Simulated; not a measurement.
# PC3: from a guess to a relaxed structure

Aim: relax a trial structure of PC3 and see where it ends.

Program: an electronic-structure code. Level of theory: DFT PBE, scalar-relativistic, plane waves, PAW. These are calculated values, not measurements.

2 further runs of the same task are left out: 1 that didn't finish, 1 set aside as unsound or not needed. Runs told in other sessions of the task aren't counted.

### Step 1. Starting point

Symmetry: Fm-3m, No. 225, cubic system. The conventional cell has a = 6.674 Å, b = 6.674 Å, c = 6.674 Å, α = 90.00°, β = 90.00°, γ = 90.00°. P (site symmetry m-3m) has 8 C at 2.89 Å in its first shell of neighbours. C (site symmetry m-3m) is surrounded by 8 C at 2.89 Å. C (site symmetry -43m) is surrounded by 4 P at 2.89 Å and 4 C at 2.89 Å.

As a file:

```
CELL_PARAMETERS angstrom
0.00000 3.33682 3.33682
3.33682 0.00000 3.33682
3.33682 3.33682 0.00000
ATOMIC_POSITIONS crystal
P 0.00000 0.00000 0.00000
C 0.50000 0.50000 0.50000
C 0.25000 0.25000 0.25000
C 0.75000 0.75000 0.75000
```

The cell is invented: species swapped into a database cell of NdMg3 (Fm-3m, No. 225), with P on the Nd sites and C on the Mg sites. The dimensions are guesses.

### Step 2. The guess as it stands, on a coarse mesh

The input, input.yaml:

```yaml
crystal:
  lattice:
    - [0.0, 3.33681694, 3.33681694]
    - [3.33681694, 0.0, 3.33681694]
    - [3.33681694, 3.33681694, 0.0]
  atoms:
    - { symbol: P, position: [0.0, 0.0, 0.0] }
    - { symbol: C, position: [0.5, 0.5, 0.5] }
    - { symbol: C, position: [0.25, 0.25, 0.25] }
    - { symbol: C, position: [0.75, 0.75, 0.75] }
basis:
  ecutwfc: 420
kpoints:
  mp_grid: { grid: [4, 4, 4] }
hamiltonian:
  xc: pbe
scf:
  occupations: { method: gaussian, width: 0.1 }
  lower_state_search: "off"
output:
  forces: true
  stress: true
  eigenvalues: true
```

Started as:

```console
dft run input.yaml --threads 1 --pin off --max-ram 2560MiB --backend cpu --events-out ev --progress --plain --runs-dir out
```

Log, shortened:

```text
[...]
SCF converged after 6 iterations
Free energy (F): -1488.772318 eV
[...]
E sigma→0 (E₀):  -1488.744760 eV
Entropy (-TS):   -0.055116 eV (-13.779 meV/atom)
Fermi energy:    2.229955 eV
[...]
--- Forces (eV/Å), atoms counted from 1 ---
  atom   1  P     -0.00000000     0.00000000     0.00000000
  atom   2  C      0.00000000    -0.00000000     0.00000000
  atom   3  C      0.00000000     0.00000000    -0.00000000
  atom   4  C      0.00000000     0.00000000     0.00000000
[...]
--- Stress (GPa, compression-positive) ---
      -22.150488       0.000000       0.000000
        0.000000     -22.150488      -0.000000
       -0.000000       0.000000     -22.150488
  P = ⅓ Tr σ = -22.1505 GPa (-221.505 kbar)
--- Band table (eV; the first three rows and the last of 8) ---
  k-point 0: bands = ["-9.3850", "-5.4172", "-5.3936", "-4.0079", "1.1410", "1.1410", "1.1410", "1.3895", "1.3895", "1.3895", "1.7325", "1.7325", "1.7325", "5.4472", "5.4472", "5.4472", "10.3299"]
[...]
```

It took 2.2 s on 1 thread of Intel Xeon at 2.50GHz (Skylake/Cascade Lake), shared host; peak memory 0.31 GiB.

From the probe: pressure -22.2 GPa, largest force 0.00 eV/Å, gap on this mesh none (metal). A cheap, loose relaxation comes first.

### Step 3. Spin check on a coarse mesh

input.yaml, as its differences from that of step 2:

```diff
@@ -7,5 +7,5 @@
     - { symbol: P, position: [0.0, 0.0, 0.0] }
-    - { symbol: C, position: [0.5, 0.5, 0.5] }
-    - { symbol: C, position: [0.25, 0.25, 0.25] }
-    - { symbol: C, position: [0.75, 0.75, 0.75] }
+    - { symbol: C, position: [0.5, 0.5, 0.5], spin: 1.0 }
+    - { symbol: C, position: [0.25, 0.25, 0.25], spin: 1.0 }
+    - { symbol: C, position: [0.75, 0.75, 0.75], spin: 1.0 }
 basis:
@@ -23 +23,4 @@
   eigenvalues: true
+  populations: true
+magnetization:
+  spin_polarized: true
```

Started as:

```console
dft run input.yaml --threads 1 --pin off --max-ram 2560MiB --backend cpu --events-out ev --progress --plain --runs-dir out
```

Log, shortened:

```text
[...]
SCF converged after 15 iterations
Magnetization: 2.0184 μB (9.5092 up, 7.4908 down)
Absolute magnetization: 2.0184 μB (∫|ρ↑−ρ↓|, with the PAW one-centre terms)
Spin contamination: 0.0311 ħ² per cell (⟨S²⟩ above its minimum at these occupations)
[...]
--- Band table (eV; the first three rows and the last of 16) ---
  k-point 0 ↑: bands = ["-9.6306", "-5.7889", "-5.7782", "-4.3077", "0.9876", "0.9876", "0.9876", "1.0795", "1.0795", "1.0795", "1.3301", "1.3301", "1.3301", "5.1089"]
[...]
--- Löwdin populations: 4 sites ---
  site symbol       q [e]    m [muB]
     0      P      4.5891     0.0588
     1      C      4.0566     0.8235
     2      C      4.1527     0.5627
     3      C      4.1527     0.5627
  spilling = 0.002872 (of n_electrons = 17.000000)
```

Run time: 5.5 s. Hardware: 1 thread of Intel Xeon at 2.50GHz (Skylake/Cascade Lake), shared host; peak memory 0.32 GiB.

By site:

```
atom  moment in the atom's sphere (μB)  Löwdin electrons
  P1                              0.07              4.59
  C2                              0.72              4.06
  C3                              0.49              4.15
  C4                              0.49              4.15
```

The same cell is solved with trial moments on C. The largest site moment that stays is 0.72 μB and the cell's total 2.02 μB. The workflow keeps spin only above 0.25 μB on a site, so spin is kept from here on.

### Step 4. Coarse relaxation

input.yaml, as its differences from that of step 3:

```diff
@@ -26 +26,6 @@
   spin_polarized: true
+relax:
+  adjacent_minimum: "off"
+  f_tol: 0.04
+  max_steps: 70
+  cell: { stress_tol: 0.4 }
```

Started as:

```console
dft run input.yaml --threads 1 --pin off --max-ram 2560MiB --backend cpu --events-out ev --progress --plain --runs-dir out
```

Log:

```text
Warning: RAYON_NUM_THREADS=1 ignored (pool sized by the plan → 1); use --threads N
Engine: dft, x86_64-unknown-linux-gnu
Pseudopotentials: kind: paw
Pseudopotential: P, paw, valence charge 5, recommended cutoff 420 eV (normal), P.paw
Pseudopotential: C, paw, valence charge 4, recommended cutoff 420 eV (normal), C.paw
Functional definition: PBE
  parameter kappa = 0.804
  parameter beta = 0.06672455060314922
  exchange = pbe_x(kappa = kappa, mu = beta*pi^2/3)
  correlation = pbe_c(beta = beta)
Crystal: 4 atoms, lattice volume = 74.307 Å³
Basis set: ecut = 420 eV, 1459 PW (Γ), exchange–correlation on 64×64×64 points (8 copies of the dense FFT grid, shifted against one another)
Bands: 14, of which v1, the nominal top of the filled ones, is band 9 counted from 1 (8 counted from 0)
Symmetry: 48 space group operations
Space group: Fm-3m (ITA 225), of the structure as read, at distance tolerance 4.2e-5 Å
Magnetic group: BNS 225.116 (UNI 1618), of the structure as read, at distance tolerance 4.2e-5 Å
k-points: 8 of 64
Non-local potential: P, projectors of the file, l = 0: 2, l = 1: 2, l = 2: 2
Non-local potential: C, projectors of the file, l = 0: 2, l = 1: 2, l = 2: 1
PAW form: soft (Blöchl's): semilocal exchange-correlation on the pseudo side does not see the compensation charge
PAW one-centre angular grid: P, 110 points (default); XC on 64 Gauss nodes
PAW one-centre angular grid: C, 110 points (default); XC on 64 Gauss nodes
Starting moments: Σ|m| = 3 μB on 3 of 4 sites
Initial wavefunctions: pseudopotential atomic-orbital guess
Functional: x = pbe(κ = 0.804, μ = 0.2195149727645171), c = pbe(β = 0.06672455060314922)
SCF iter   1: F=—  HF=-1488.963171 eV  |F-HF|=—  |Δ(HF+E_count)|=         —  Δρ=1.71e-2 (↑1.71e-2 ↓1.43e-2)  dr2=9.49e-1  dr2_m=6.51e-2  M=2.074 μB ∫|m|=2.254 μB  β_m=0.30  ethr=3.10e-3  ⟨swp⟩=5.2  Hψ=1087  notcnv=0
preconditioner: auto → Kerker (q_TF=auto, 2.134 Å⁻¹)  [metal: Δε(μ)=0.066 eV  Ē_g=6.303 eV  σ=0.100 eV  W_gap=0.35  n_scr=14 (ndim 8)  ℏωp=17.8 eV  f_vac=0.000  D(μ)=4.04/eV (n_scr^D=50)]
spin=Collinear: Kerker preconditioning applied to the charge; magnetization (m = ρ↑ − ρ↓) channel mixes plain (no charge-response kernel on spin).
SCF iter   2: F=—  HF=-1488.879361 eV  |F-HF|=—  |Δ(HF+E_count)|=   8.38e-2  Δρ=1.21e-2 (↑1.21e-2 ↓8.70e-3)  dr2=2.65e-1  dr2_m=3.91e-2  M=2.062 μB ∫|m|=2.168 μB  β_m=0.30  ethr=3.10e-3  ⟨swp⟩=1.4  Hψ=359  notcnv=0  defer=1
SCF iter   3: F=—  HF=-1488.859922 eV  |F-HF|=—  |Δ(HF+E_count)|=   1.94e-2  Δρ=8.55e-3 (↑8.55e-3 ↓5.55e-3)  dr2=8.15e-2  dr2_m=2.07e-2  M=2.060 μB ∫|m|=2.141 μB  β_m=0.30  ethr=1.56e-3  ⟨swp⟩=1.8  Hψ=244  notcnv=0  defer=12
SCF iter   4: F=—  HF=-1488.853130 eV  |F-HF|=—  |Δ(HF+E_count)|=   6.79e-3  Δρ=5.89e-3 (↑5.89e-3 ↓3.27e-3)  dr2=1.36e-2  dr2_m=1.25e-2  M=2.057 μB ∫|m|=2.107 μB  β_m=0.30  ethr=4.80e-4  ⟨swp⟩=2.6  Hψ=403  notcnv=0  defer=14
SCF iter   5: F=—  HF=-1488.858007 eV  |F-HF|=—  |Δ(HF+E_count)|=   4.88e-3  Δρ=3.23e-3 (↑3.12e-3 ↓3.23e-3)  dr2=1.14e-3  dr2_m=6.60e-3  M=2.050 μB ∫|m|=2.087 μB  β_m=0.30  ethr=8.01e-5  ⟨swp⟩=2.4  Hψ=352  notcnv=0  defer=14
SCF iter   6: F=—  HF=-1488.862402 eV  |F-HF|=—  |Δ(HF+E_count)|=   4.39e-3  Δρ=2.87e-3 (↑2.87e-3 ↓2.44e-3)  dr2=5.49e-4  dr2_m=4.67e-3  M=2.043 μB ∫|m|=2.065 μB  β_m=0.30  ethr=6.73e-6  ⟨swp⟩=2.5  Hψ=360  notcnv=0  defer=14
SCF iter   7: F=—  HF=-1488.865488 eV  |F-HF|=—  |Δ(HF+E_count)|=   3.09e-3  Δρ=2.25e-3 (↑1.76e-3 ↓2.25e-3)  dr2=8.47e-4  dr2_m=2.66e-3  M=2.039 μB ∫|m|=2.053 μB  β_m=0.30  ethr=3.23e-6  ⟨swp⟩=2.0  Hψ=352  notcnv=0  defer=14
Mixer restart at iter 7: flushing history
spin-set hold released at iteration 7 (site moments contracting): the magnetisation degrees of freedom join the quasi-Newton model from the next iteration; the mixer history was flushed
SCF iter   8: F=—  HF=-1488.867115 eV  |F-HF|=—  |Δ(HF+E_count)|=   1.63e-3  Δρ=2.01e-3 (↑2.01e-3 ↓1.71e-3)  dr2=4.25e-4  dr2_m=2.33e-3  M=2.032 μB ∫|m|=2.040 μB  β_m=0.65  ethr=3.23e-6  ⟨swp⟩=2.0  Hψ=289  notcnv=0  defer=14
SCF iter   9: F=—  HF=-1488.869542 eV  |F-HF|=—  |Δ(HF+E_count)|=   2.43e-3  Δρ=1.22e-3 (↑1.15e-3 ↓1.22e-3)  dr2=7.83e-5  dr2_m=9.50e-4  M=2.025 μB ∫|m|=2.028 μB  β_m=0.73  ethr=2.50e-6  ⟨swp⟩=2.2  Hψ=336  notcnv=0  defer=14
SCF iter  10: F=—  HF=-1488.871704 eV  |F-HF|=—  |Δ(HF+E_count)|=   2.16e-3  Δρ=6.47e-4 (↑6.47e-4 ↓4.80e-4)  dr2=3.50e-4  dr2_m=1.87e-4  M=2.013 μB ∫|m|=2.013 μB  β_m=0.91  ethr=4.61e-7  ⟨swp⟩=2.6  Hψ=416  notcnv=0  defer=14
SCF iter  11: F=—  HF=-1488.872074 eV  |F-HF|=—  |Δ(HF+E_count)|=   3.70e-4  Δρ=4.21e-4 (↑4.21e-4 ↓1.65e-4)  dr2=2.29e-4  dr2_m=4.47e-5  M=2.014 μB ∫|m|=2.014 μB  β_m=0.90  ethr=4.61e-7  ⟨swp⟩=2.1  Hψ=381  notcnv=0  defer=12
SCF iter  12: F=—  HF=-1488.872119 eV  |F-HF|=—  |Δ(HF+E_count)|=   4.47e-5  Δρ=1.51e-4 (↑1.51e-4 ↓7.11e-5)  dr2=1.07e-5  dr2_m=8.14e-6  M=2.015 μB ∫|m|=2.015 μB  β_m=0.95  ethr=4.61e-7  ⟨swp⟩=2.5  Hψ=390  notcnv=0  defer=11
SCF iter  13: F=—  HF=-1488.872126 eV  |F-HF|=—  |Δ(HF+E_count)|=   7.59e-6  Δρ=4.10e-5 (↑4.10e-5 ↓3.27e-5)  dr2=6.18e-7  dr2_m=8.45e-7  M=2.017 μB ∫|m|=2.017 μB  β_m=0.98  ethr=6.27e-8  ⟨swp⟩=2.4  Hψ=337  notcnv=0  defer=11
iter 14 did not close the SCF: its close was put off for a magnetic moment that had not settled (scf_convergence_deferred on its scf_iter line)
SCF iter  14: F=-1488.872129 eV  HF=-1488.872129 eV  |F-HF|=8.21e-8  |Δ(HF+E_count)|=   2.52e-6  Δρ=9.75e-6 (↑9.75e-6 ↓8.64e-6)  dr2=1.52e-8  dr2_m=5.59e-8  M=2.018 μB ∫|m|=2.018 μB  β_m=0.99  ethr=5.88e-10  ⟨swp⟩=6.1  Hψ=1280  notcnv=0
SCF iter  15: F=-1488.872129 eV  HF=-1488.872129 eV  |F-HF|=2.04e-10  |Δ(HF+E_count)|=   2.31e-7  Δρ=4.39e-7 (↑3.28e-7 ↓4.39e-7)  dr2=2.87e-10  dr2_m=5.51e-11  M=2.018 μB ∫|m|=2.018 μB  ethr=8.96e-11  ⟨swp⟩=2.5  Hψ=799  notcnv=0
SCF 1 converged in 15 iterations: F = -1488.872129 eV  dr2 = 2.87e-10
relax step   1: F+E_penalty+E_count = -1488.87212912 eV  Δ(F+E_penalty+E_count) = +0.000e0 eV  max|allowed force component| = 1.156e-17 eV/Å  Δτ_max = 0.0000 Å  P = -22.069 GPa  Ω = 74.307 Å³  (15 SCF iters, dr2 threshold 1.00e-7 eV, accepted)
[... from here on, the SCF cycles and remarks between the steps are left out ...]
relax step   2: F+E_penalty+E_count = -1490.38241058 eV  Δ(F+E_penalty+E_count) = -1.510e0 eV  max|allowed force component| = 1.885e-16 eV/Å  Δτ_max = 0.0000 Å  P = -24.256 GPa  Ω = 63.960 Å³  energy of the carried Pulay correction = +1.201e-2 eV  (11 SCF iters, dr2 threshold 4.00e-7 eV, accepted)
relax step   3: F+E_penalty+E_count = -1492.05042029 eV  Δ(F+E_penalty+E_count) = -1.668e0 eV  max|allowed force component| = 2.267e-16 eV/Å  Δτ_max = 0.0000 Å  P = -29.959 GPa  Ω = 54.622 Å³  energy of the carried Pulay correction = +2.450e-2 eV  (22 SCF iters, dr2 threshold 4.00e-7 eV, accepted)
relax step   4: F+E_penalty+E_count = -1493.62357828 eV  Δ(F+E_penalty+E_count) = -1.573e0 eV  max|allowed force component| = 1.064e-16 eV/Å  Δτ_max = 0.0000 Å  P = -29.015 GPa  Ω = 46.240 Å³  energy of the carried Pulay correction = +3.737e-2 eV  (10 SCF iters, dr2 threshold 4.00e-7 eV, accepted)
relax step   5: F+E_penalty+E_count = -1494.88539038 eV  Δ(F+E_penalty+E_count) = -1.262e0 eV  max|allowed force component| = 1.120e-17 eV/Å  Δτ_max = 0.0000 Å  P = -22.618 GPa  Ω = 38.763 Å³  energy of the carried Pulay correction = +5.042e-2 eV  (10 SCF iters, dr2 threshold 4.00e-7 eV, accepted)
relax step   6: F+E_penalty+E_count = -1495.54019919 eV  Δ(F+E_penalty+E_count) = -6.548e-1 eV  max|allowed force component| = 6.823e-17 eV/Å  Δτ_max = 0.0000 Å  P = -4.116 GPa  Ω = 31.979 Å³  energy of the carried Pulay correction = +6.373e-2 eV  (11 SCF iters, dr2 threshold 4.00e-7 eV, accepted)
relax step   7: F+E_penalty+E_count = -1495.55072475 eV  Δ(F+E_penalty+E_count) = -1.053e-2 eV  max|allowed force component| = 6.592e-17 eV/Å  Δτ_max = 0.0000 Å  P = +1.596 GPa  Ω = 30.991 Å³  energy of the carried Pulay correction = +6.579e-2 eV  (9 SCF iters, dr2 threshold 4.00e-7 eV, accepted)
relax step   8: F+E_penalty+E_count = -1495.55146090 eV  Δ(F+E_penalty+E_count) = -7.361e-4 eV  max|allowed force component| = 6.187e-17 eV/Å  Δτ_max = 0.0000 Å  P = +0.020 GPa  Ω = 31.244 Å³  energy of the carried Pulay correction = +6.525e-2 eV  (9 SCF iters, dr2 threshold 4.00e-7 eV, accepted)
relax step   9: F+E_penalty+E_count = -1495.54383665 eV  Δ(F+E_penalty+E_count) = +7.624e-3 eV  max|allowed force component| = 5.898e-17 eV/Å  Δτ_max = 0.0000 Å  P = -0.376 GPa  Ω = 31.244 Å³  stress off target by 3.76e-1 GPa  SCF on the basis re-selected at this cell (its energy is not comparable with the rows above)  (6 SCF iters)
basis re-selected at this cell: Δ(F+E_penalty+E_count) = +7.624e-3 eV, ΔP = -0.396 GPa vs the last step (what re-selecting the basis moved, of the pressure what is left beyond the Pulay correction that the steps carried, after the strain that the cell walked since its last selection, with what the two solves' SCF thresholds leave and, on support functions, any second-order correction that the steps lacked; it is no measure of the basis error at this ecutwfc). The dense FFT grid was sized anew with the basis: this SCF ran on 24×24×24 points, the steps before it on 32×32×32, so part of this shift can come from that change (see relax.cell in the input reference). This SCF's stress stands 3.76e-1 GPa from its target on what of the cell is left free (relax.cell.stress_tol is 4.00e-1 GPa) and its largest allowed force component is 5.90e-17 eV/Å (relax.f_tol is 4.00e-2 eV/Å): within both
SCF converged after 6 iterations
Magnetization: -0.0000 μB (8.5000 up, 8.5000 down)
Absolute magnetization: 0.0000 μB (∫|ρ↑−ρ↓|, with the PAW one-centre terms)
Spin contamination: 0.0000 ħ² per cell (⟨S²⟩ above its minimum at these occupations)
Per-site moments (μB) at R_I (Å): [(-1.3474211356059248e-8, 0.8930349007498014), (6.804577075424116e-9, 0.8930349007498014), (-9.844463648380449e-8, 0.8930349007498014), (-9.844463647073064e-8, 0.8930349007498014)]
Free energy (F): -1495.543837 eV
Harris-Foulkes:  -1495.543837 eV  (|F-HF|=7.46e-11)
Internal energy: -1495.529238 eV  (E = F + TS)
E sigma→0 (E₀):  -1495.536538 eV
Entropy (-TS):   -0.014598 eV (-3.650 meV/atom)
Fermi energy:    12.542864 eV
--- Per-component energies (eV) ---
  E_band       = 93.881169
  E_kinetic    = 316.393836
  E_local      = -122.729307  (includes V_loc(G=0)·N_el)
  E_nonlocal   = 116.325522
  E_hartree    = 20.766403
  E_xc         = -203.353869
  E_vxc        = -236.738477  (∫ρ·V_xc dr)
  E_paw        = -861.671071  (= ΣΔE_a)
  E_vpaw       = -20.903148  (= ΣTr[D̂ρ^β])
  E_aug_tail   = 0.000013  (compensation charges beyond the density's cutoff)
  E_ewald      = -761.260764
  E_smearing   = -0.014598  (= −TS)
  E_closure    = -0.000000  (closes the sum)
  Σ components = -1495.543837   (vs F -1495.543837, Δ=0.00e0)
--- Forces (eV/Å), atoms counted from 1 ---
  atom   1  P     -0.00000000     0.00000000    -0.00000000
  atom   2  C      0.00000000     0.00000000     0.00000000
  atom   3  C      0.00000000     0.00000000     0.00000000
  atom   4  C     -0.00000000    -0.00000000    -0.00000000
  max |Σ_I F_I| component: 9.25e-18 eV/Å
--- Stress (GPa, compression-positive) ---
       -0.376121       0.000000      -0.000000
       -0.000000      -0.376121       0.000000
       -0.000000       0.000000      -0.376121
  P = ⅓ Tr σ = -0.3761 GPa (-3.761 kbar)
--- Band table (eV; the first three rows and the last of 16) ---
  k-point 0 ↑: bands = ["-6.5089", "6.5299", "7.7072", "8.7166", "8.7166", "8.7166", "9.5268", "9.5268", "9.5268", "10.9657", "10.9657", "10.9657", "12.9860", "20.2849"]
  k-point 1 ↑: bands = ["-5.5254", "2.1510", "6.2352", "7.4475", "7.4475", "8.3625", "9.4073", "9.4073", "10.5261", "12.4877", "12.4877", "15.4196", "16.6990", "19.8605"]
  k-point 2 ↑: bands = ["-2.7251", "-2.4681", "6.2738", "6.9000", "7.6108", "7.6108", "7.6949", "7.6949", "14.0960", "14.5827", "15.8711", "15.8711", "18.5534", "18.5534"]
  k-point 7 ↓: bands = ["-0.1287", "-0.1287", "-0.0630", "0.1544", "9.2120", "9.2120", "9.5767", "10.4527", "14.8289", "15.3651", "16.4656", "16.4656", "18.9026", "20.1363"]
--- Relaxed structure (8 steps of the walk, 8 accepted, 1 SCFs on fresh bases) ---
  F+E_penalty+E_count = -1495.54383665 eV   max|allowed force component| = 5.898e-17 eV/Å   (the final SCF, on the basis selected at the relaxed cell)
  cell:  # Å, volume = 31.2444 Å³
    - [1.6878414600420183e-33, 2.499849407726684, 2.499849407726684]
    - [2.499849407726684, 1.140090018215034e-33, 2.499849407726684]
    - [2.499849407726684, 2.499849407726684, 1.2929506533472558e-33]
  atoms:
    - { symbol: P, position: [1.0284701365968973e-34, -1.2426564639115598e-34, -3.6806229404335414e-35] }
    - { symbol: C, position: [0.5, 0.5, 0.5] }
    - { symbol: C, position: [0.25, 0.25, 0.25] }
    - { symbol: C, position: [0.75, 0.75, 0.75] }
--- Löwdin populations: 4 sites ---
  site symbol       q [e]    m [muB]
     0      P      3.9499    -0.0000
     1      C      4.1686     0.0000
     2      C      4.3320    -0.0000
     3      C      4.3320    -0.0000
  spilling = 0.012797 (of n_electrons = 17.000000)
```

Wall time 38 s (1 thread of Intel Xeon at 2.50GHz (Skylake/Cascade Lake), shared host); peak memory 0.34 GiB.

Step by step:

| step | E - E(step 1) (eV/cell) | largest force component (eV/Å) | pressure (GPa) | volume (Å³) |
| --- | --- | --- | --- | --- |
| 1 | 0.0000 | 0.0000 | -22.07 | 74.31 |
| 2 | -1.5103 | 0.0000 | -24.26 | 63.96 |
| 3 | -3.1783 | 0.0000 | -29.96 | 54.62 |
| 4 | -4.7514 | 0.0000 | -29.02 | 46.24 |
| 5 | -6.0133 | 0.0000 | -22.62 | 38.76 |
| 6 | -6.6681 | 0.0000 | -4.12 | 31.98 |
| 7 | -6.6786 | 0.0000 | 1.60 | 30.99 |
| 8 | -6.6793 | 0.0000 | 0.02 | 31.24 |
| 9 | -6.6717 | 0.0000 | -0.38 | 31.24 |

Step 1 is the start. Step 9 repeats the geometry before it on a plane-wave basis chosen anew for that cell, so its energy need not be comparable with the rows above.

Lengths and angles in the start's conventional setting:

|  | before | after | change |
| --- | --- | --- | --- |
| a (Å) | 6.674 | 5.000 | -25.1 % |
| b (Å) | 6.674 | 5.000 | -25.1 % |
| c (Å) | 6.674 | 5.000 | -25.1 % |
| volume (Å³/atom) | 18.58 | 7.81 | -58.0 % |
| shortest distance (Å) | 2.890 | 2.165 | -25.1 % |
| space group (0.01 Å) | Fm-3m | Fm-3m | same |

Forces and stress were held to the start's 48 operations: a distortion of lower symmetry was not tested.

Site by site:

```
atom  Löwdin electrons
  P1              3.95
  C2              4.17
  C3              4.33
  C4              4.33
```

The Löwdin counts miss 0.22 of the 17 electrons, which the atomic orbitals do not span, so they are no charges.

### Step 5. Another rough relaxation

The end of the coarse run is made exact in the group found at a tolerance of 0.06 Å and reduced to its primitive cell. The moments had died out, so spin is switched off.

The input, input.yaml:

```yaml
crystal:
  lattice:
    - [0.0, 2.4998494077, 2.4998494077]
    - [2.4998494077, 0.0, 2.4998494077]
    - [2.4998494077, 2.4998494077, 0.0]
  atoms:
    - { symbol: P, position: [0.0, 0.0, 0.0] }
    - { symbol: C, position: [0.5, 0.5, 0.5] }
    - { symbol: C, position: [0.25, 0.25, 0.25] }
    - { symbol: C, position: [0.75, 0.75, 0.75] }
basis:
  ecutwfc: 420
kpoints:
  mp_grid: { grid: [6, 6, 6] }
hamiltonian:
  xc: pbe
scf:
  occupations: { method: gaussian, width: 0.1 }
  lower_state_search: "off"
output:
  forces: true
  stress: true
  eigenvalues: true
relax:
  adjacent_minimum: "off"
  f_tol: 0.04
  max_steps: 70
  cell: { stress_tol: 0.4 }
```

Started as:

```console
dft run input.yaml --threads 1 --pin off --max-ram 2560MiB --backend cpu --events-out ev --progress --plain --runs-dir out
```

Log, shortened:

```text
[...]
relax step   4: F+E_penalty+E_count = -1495.44627465 eV  Δ(F+E_penalty+E_count) = -4.382e-3 eV  max|allowed force component| = 4.626e-17 eV/Å  Δτ_max = 0.0000 Å  P = +0.058 GPa  Ω = 32.717 Å³  stress off target by 5.81e-2 GPa  SCF on the basis re-selected at this cell (its energy is not [...]
SCF converged after 8 iterations
Free energy (F): -1495.446275 eV
[...]
E sigma→0 (E₀):  -1495.443008 eV
[...]
  cell:  # Å, volume = 32.7167 Å³
    - [-2.5476860164477963e-35, 2.5385155206768864, 2.5385155206768864]
    - [2.5385155206768864, -1.0700281269080736e-33, 2.5385155206768864]
    - [2.5385155206768864, 2.5385155206768864, -2.8024546180925743e-34]
  atoms:
    - { symbol: P, position: [-8.373785770840892e-34, 5.446597165951556e-34, 4.548778865274396e-34] }
    - { symbol: C, position: [0.5, 0.5, 0.5] }
    - { symbol: C, position: [0.25, 0.25, 0.25] }
    - { symbol: C, position: [0.7499999999999999, 0.7499999999999999, 0.7499999999999999] }
```

It took 6.8 s on 1 thread of Intel Xeon at 2.50GHz (Skylake/Cascade Lake), shared host; peak memory 0.3 GiB.

(Part 1 of 2 ends here.)
